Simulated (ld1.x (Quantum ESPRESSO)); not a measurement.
**An ultrasoft potential for C, from input to tests**

Aim: build the potential from the settings below, then test how well it stands in for the atom: other configurations, scattering, ghost states and the plane-wave cutoff that it needs.

Program: ld1.x (Quantum ESPRESSO) 7.5. Reference atom: PBEsol, scalar-relativistic, spherical and spin-unpolarised. All values are calculated.

## 1. The design

The settings as typed:

```json
{
  "element": "carbon (C, Z = 6)",
  "type": "ultrasoft",
  "frozen core": "[He]",
  "valence charge": "4",
  "reference configuration": "2s1 2p0 (charge +3)",
  "partial waves": "2s (bound): rcut 0.85, rcutus 0.90 bohr; 2s channel at 0.2 Ry: rcut 0.85, rcutus 0.90 bohr; 2p (bound, empty): rcut 2.45, rcutus 2.65 bohr; 2p channel at -2.85 Ry: rcut 2.45, rcutus 2.65 bohr; 3d channel at 0.05 Ry: rcut 2.35, rcutus 2.55 bohr; 3d channel at 1.4 Ry: rcut 2.35, rcutus 2.55 bohr",
  "local potential": "all-electron potential smoothed inside 0.70 bohr (lloc = -2)",
  "core correction": "Bessel-smoothed model core inside 0.85 bohr",
  "augmentation charge": "PSQ, radius 0.65 bohr"
}
```

## 2. The generation run

C.in

```
 &input
   title='C', zed=6., rel=1, dft='PBESOL', iswitch=3,
   config='[He] 2s1 2p0 3d-2',
   nld=3, rlderiv=2.90, eminld=-6.0, emaxld=5.0, deld=0.02
 /
 &inputp
   pseudotype=3, tm=.true., lloc=-2, rcloc=0.70,
   nlcc=.true., new_core_ps=.true., rcore=0.85,
   which_augfun='PSQ', rmatch_augfun=0.65,
   file_pseudopw='C.UPF', file_wfcaegen='ae.wfc', file_wfcncgen='nc.wfc', file_beta='beta', file_chi='chi', file_wfcusgen='us.wfc'
 /
6
2S  1  0   1.00   0.00  0.85  0.90  0.0
2S  1  0   0.00   0.20  0.85  0.90  0.0
2P  2  1   0.00   0.00  2.45  2.65  0.0
2P  2  1   0.00  -2.85  2.45  2.65  0.0
3D  3  2  -2.00   0.05  2.35  2.55  0.0
3D  3  2  -2.00   1.40  2.35  2.55  0.0
 &test
   configts(1)='2s1 2p0'
 /
```

Command:

```bash
$ ld1.x < C.in > C.out
```

The output, C.out (without the banner and most projector matrices):

```text
     Program LD1 v.7.5
     --------------------------- All-electron run ----------------------------

     C
     scalar relativistic calculation

     atomic number is  6.00
     dft =PBESOL   lsd =0 sic =0 latt =0  beta=0.20 tr2=1.0E-14
     Exchange-correlation= PBESOL
                           (   1   4  10   8   0   0   0)
     mesh =1073 r(mesh) = 100.30751 a.u. xmin = -7.00 dx = 0.01250
     1 Ry =  13.60569312 eV, c = 137.03599908

     n l     nl                  e(Ry)          e(Ha)          e(eV)
     1 0     1S 1( 2.00)       -24.2830       -12.1415      -330.3864
     2 0     2S 1( 1.00)        -4.1037        -2.0519       -55.8339
     2 1     2P 1( 0.00)        -3.5117        -1.7558       -47.7791

     final scf error:  4.2E-15 reached in  16 iterations

     Etot =     -69.103328 Ry,     -34.551664 Ha,    -940.198681 eV

     Ekin =      69.011755 Ry,      34.505878 Ha,     938.952766 eV
     Encl =    -149.240539 Ry,     -74.620270 Ha,   -2030.520980 eV
     Eh   =      18.611972 Ry,       9.305986 Ha,     253.228781 eV
     Exc  =      -7.486517 Ry,      -3.743258 Ha,    -101.859248 eV

     normalization and overlap integrals

     s(1S/1S) =  1.000000  <r> =   0.2698  <r2> =    0.0984  r(max) =   0.1752
     s(2S/2S) =  1.000000  <r> =   1.2859  <r2> =    1.9359  r(max) =   1.0868
     s(2P/2P) =  1.000000  <r> =   1.2027  <r2> =    1.7550  r(max) =   0.9591

     ------------------------ End of All-electron run ------------------------

     --------------------- Generating US pseudopotential ---------------------

      Generating local potential from pseudized AE potential:
      Matching radius rcloc =   0.7000
      Enforcing V''(0)=0 (lloc=-2)

      Local pseudo, rcloc= 0.693 Estimated cut-off energy=    71.03 Ry

      Computing core charge for nlcc:

       r > 0.86 : true rho core
      Core charge pseudized with two Bessel functions
      Integrated core pseudo-charge :   0.31
      Wfc-us  2S rcutus= 0.890  Estimated cut-off energy=    52.94 Ry
      Wfc-us  2S rcutus= 0.890  Estimated cut-off energy=    59.40 Ry
      Wfc-us  2P rcutus= 2.673  Estimated cut-off energy=    12.23 Ry
      Wfc-us  2P rcutus= 2.673  Estimated cut-off energy=    22.09 Ry
      Wfc-us  3D rcutus= 2.543  Estimated cut-off energy=    23.27 Ry
      Wfc-us  3D rcutus= 2.543  Estimated cut-off energy=    32.15 Ry

     Q pseudized with Bessel functions
     Expected ecutrho=    1221.7780 due to l1=  2   l2=  2

     ------------------- End of pseudopotential generation -------------------

     [... the all-electron block is printed once more ...]


     Computing logarithmic derivative in   2.89942
     Computing logarithmic derivative in   2.89942
     Computing the partial wave expansion
     R is outside the sphere for l=    0 j= 0.00
     R is outside the sphere for l=    0 j= 0.00
     R is outside the sphere for l=    1 j= 0.00
     R is outside the sphere for l=    1 j= 0.00
     R is outside the sphere for l=    2 j= 0.00
     R is outside the sphere for l=    2 j= 0.00

     ---------------------- Testing the pseudopotential ----------------------

     C
     scalar relativistic calculation

     atomic number is  6.00   valence charge is  4.00
     dft =PBESOL   lsd =0 sic =0 latt =0  beta=0.20 tr2=1.0E-14
     mesh =1073 r(mesh) = 100.30751 xmin = -7.00 dx = 0.01250

     n l     nl             e AE (Ry)        e PS (Ry)    De AE-PS (Ry)
     1 0     2S   1( 1.00)       -4.10371       -4.10374        0.00002
     2 1     2P   1( 0.00)       -3.51170       -3.51170       -0.00000

     eps = 1.6E-16  iter =  3

     Etot =     -69.103328 Ry,     -34.551664 Ha,    -940.198681 eV
     Etotps =    -4.979272 Ry,      -2.489636 Ha,     -67.746445 eV

     Ekin =       1.345858 Ry,       0.672929 Ha,      18.311326 eV
     Encl =      -7.342192 Ry,      -3.671096 Ha,     -99.895611 eV
     Ehrt =       0.699885 Ry,       0.349942 Ha,       9.522419 eV
     Ecxc =      -0.984958 Ry,      -0.492479 Ha,     -13.401033 eV
     (Ecc =      -0.331553 Ry,      -0.165777 Ha,      -4.511012 eV)
     Epseu=       1.302135 Ry,       0.651068 Ha,      17.716453 eV

     ---------------------- End of pseudopotential test ----------------------
```

Run time: 0.64 s. Hardware: 1 thread of Neoverse-V2, shared host. This counts the later configuration tests of the new file too.

Partial waves on a coarse radial grid (AE all-electron, PS pseudo):

```csv
r (bohr),2p AE,2p PS,2s AE,2s PS
0.132,0.1140,0.0106,-0.4320,0.0739
0.265,0.3241,0.0418,-0.2600,0.1737
0.398,0.5276,0.0909,0.0701,0.3119
0.530,0.6876,0.1532,0.3856,0.4799
0.663,0.7984,0.2245,0.6338,0.6553
0.795,0.8628,0.2978,0.8013,0.8026
0.928,0.8880,0.3686,0.8971,0.8971
1.060,0.8797,0.4302,0.9316,0.9316
1.193,0.8456,0.4794,0.9195,0.9195
1.325,0.7938,0.5123,0.8748,0.8748
1.458,0.7303,0.5278,0.8089,0.8089
1.590,0.6618,0.5258,0.7322,0.7322
1.723,0.5913,0.5079,0.6509,0.6509
1.855,0.5232,0.4770,0.5710,0.5710
1.988,0.4582,0.4362,0.4948,0.4948
2.120,0.3987,0.3901,0.4251,0.4251
2.252,0.3445,0.3422,0.3622,0.3622
2.385,0.2956,0.2954,0.3061,0.3061
2.518,0.2522,0.2523,0.2570,0.2570
2.650,0.2144,0.2144,0.2148,0.2148
2.782,0.1815,0.1815,0.1786,0.1786
2.915,0.1527,0.1527,0.1476,0.1476
3.048,0.1281,0.1281,0.1215,0.1215
3.180,0.1071,0.1071,0.0998,0.0998
3.312,0.0893,0.0893,0.0816,0.0816
3.445,0.0742,0.0742,0.0665,0.0665
```

## 3. Configuration tests

C.test.in

```
 &input
   title='C', zed=6., rel=1, dft='PBESOL', iswitch=2,
   config='[He] 2s1 2p0 3d-2'
 /
 &test
   file_pseudo='C.UPF', nconf=8,
   configts(1)='2s1 2p0',
   configts(2)='2s2 2p2',
   configts(3)='2s2 2p1',
   configts(4)='2s2 2p0',
   configts(5)='2s2 2p2.3',
   configts(6)='2s2 2p1.5',
   configts(7)='2s1 2p3',
   configts(8)='2s1 2p2'
 /
```

Command:

```bash
$ ld1.x < C.test.in > C.test.out
```

C.test.out, the pseudopotential blocks, each with the warnings that came before it (excerpt; [...] marks lines left out):

```text
     ---------------------- Testing the pseudopotential ----------------------

     C
     scalar relativistic calculation

     atomic number is  6.00   valence charge is  4.00
     dft =PBESOL   lsd =0 sic =0 latt =0  beta=0.20 tr2=1.0E-14
     mesh =1073 r(mesh) = 100.30751 xmin = -7.00 dx = 0.01250

     n l     nl             e AE (Ry)        e PS (Ry)    De AE-PS (Ry)
     1 0     2S   1( 1.00)       -4.10371       -4.10374        0.00002
     2 1     2P   1( 0.00)       -3.51170       -3.51170       -0.00000

     eps = 1.6E-16  iter =  3

     Etot =     -69.103328 Ry,     -34.551664 Ha,    -940.198681 eV
     Etotps =    -4.979272 Ry,      -2.489636 Ha,     -67.746445 eV

     Ekin =       1.345858 Ry,       0.672929 Ha,      18.311326 eV
     Encl =      -7.342192 Ry,      -3.671096 Ha,     -99.895611 eV
     Ehrt =       0.699885 Ry,       0.349942 Ha,       9.522419 eV
     Ecxc =      -0.984958 Ry,      -0.492479 Ha,     -13.401033 eV
     (Ecc =      -0.331553 Ry,      -0.165777 Ha,      -4.511012 eV)
     Epseu=       1.302135 Ry,       0.651068 Ha,      17.716453 eV

     ---------------------- End of pseudopotential test ----------------------

     BEWARE! Errors in PS-KS equations
     Warning: n=1, l=0 expected 0 nodes, found 1
     Warning: n=2, l=1 expected 0 nodes, found 1
     ---------------------- Testing the pseudopotential ----------------------

     C
     [...]
     n l     nl             e AE (Ry)        e PS (Ry)    De AE-PS (Ry)
     1 0     2S   1( 2.00)       -1.00312       -1.02862        0.02550  !
     2 1     2P   1( 2.00)       -0.38465       -0.38465        0.00000

     eps = 1.1E-26  iter =  6

     Etot =     -75.186895 Ry,     -37.593447 Ha,   -1022.969814 eV
     Etotps =    -3.158105 Ry,      -1.579053 Ha,     -42.968209 eV
     dEtot_ae =      -6.083566 Ry
     dEtot_ps =       1.821167 Ry,   Delta E=      -7.904733 Ry

     [...]
     ---------------------- End of pseudopotential test ----------------------
```

7 tests gave no usable energy difference (2s2 2p2; 2s2 2p1; 2s2 2p0; 2s2 2p2.3; others); the test run stopped with "negative rho".

## 4. Logarithmic derivatives

Taken from the files of the generation run. The phase is arctan(r·u′/u) with u = r·R, unwrapped, with energies in Ry. A pole is an energy at which the radial function vanishes at the test radius. The pseudo phase is shifted by a multiple of π to meet the all-electron one at the reference energy. Levels narrower than the energy grid can be missing from the poles. Left out: p, d, where the overlap operator is not positive , so their phases aren't trusted. The last column is the largest difference on the grid between −1 and +1 Ry.

| channel | radius (bohr) | reference (Ry) | poles AE | poles PS | window around the reference with phases within 0.05 rad (Ry) | largest difference near zero (rad) |
| --- | --- | --- | --- | --- | --- | --- |
| s | 2.90 | -4.10 | -4.03, 0.77 | -4.03, 0.77 | below 3.8 | 0.000 |

Phases (rad) along the scan:

```csv
E (Ry),s AE,s PS
-6.00,1.385,1.385
-5.48,1.366,1.366
-4.96,1.335,1.335
-4.44,1.242,1.242
-3.92,-1.685,-1.685
-3.40,-1.809,-1.809
-2.88,-1.886,-1.886
-2.36,-2.007,-2.007
-1.84,-2.304,-2.304
-1.32,-3.337,-3.337
-0.80,-4.265,-4.265
-0.28,-4.529,-4.529
0.24,-4.643,-4.643
0.76,-4.712,-4.712
1.28,-4.765,-4.765
1.80,-4.817,-4.817
2.32,-4.880,-4.880
2.84,-4.978,-4.980
3.36,-5.202,-5.210
3.88,-6.081,-6.138
4.40,-7.280,-7.310
4.92,-7.581,-7.595
```

## 5. Cutoff and ghost test in a Bessel basis

This step uses the generator's waves and projectors in a separate script. Basis: spherical Bessel functions vanishing at 20 bohr, q² up to the cutoff; potential fixed at the reference.

No cutoffs are read. The overlap operator is not positive in p, d (lowest eigenvalue -37.335), so the test is not defined there. The ghost test is not conclusive.

## 6. Summary of results

| quantity | value |
| --- | --- |
| cutoffs | not determined |
| bound ghosts | not determined |
| configuration tests | no usable energy difference |
| largest phase difference near zero energy, channels read | 0.000 rad |
| lowest eigenvalue of the overlap (Bessel basis) | -37.335 (d) |
| density cutoff estimated by the generator | 1222 Ry |

What this shows: The overlap operator is not positive definite in p, d, so a plane-wave run would break down once the basis is large enough. The test run broke off, so later configurations gave nothing; no test gave an energy difference. No cutoffs are read. Ghosts could not be judged. Near zero energy the phases of the channels with partial waves that could be evaluated agree within 0.001 rad. All of this concerns the isolated atom, not yet a solid.
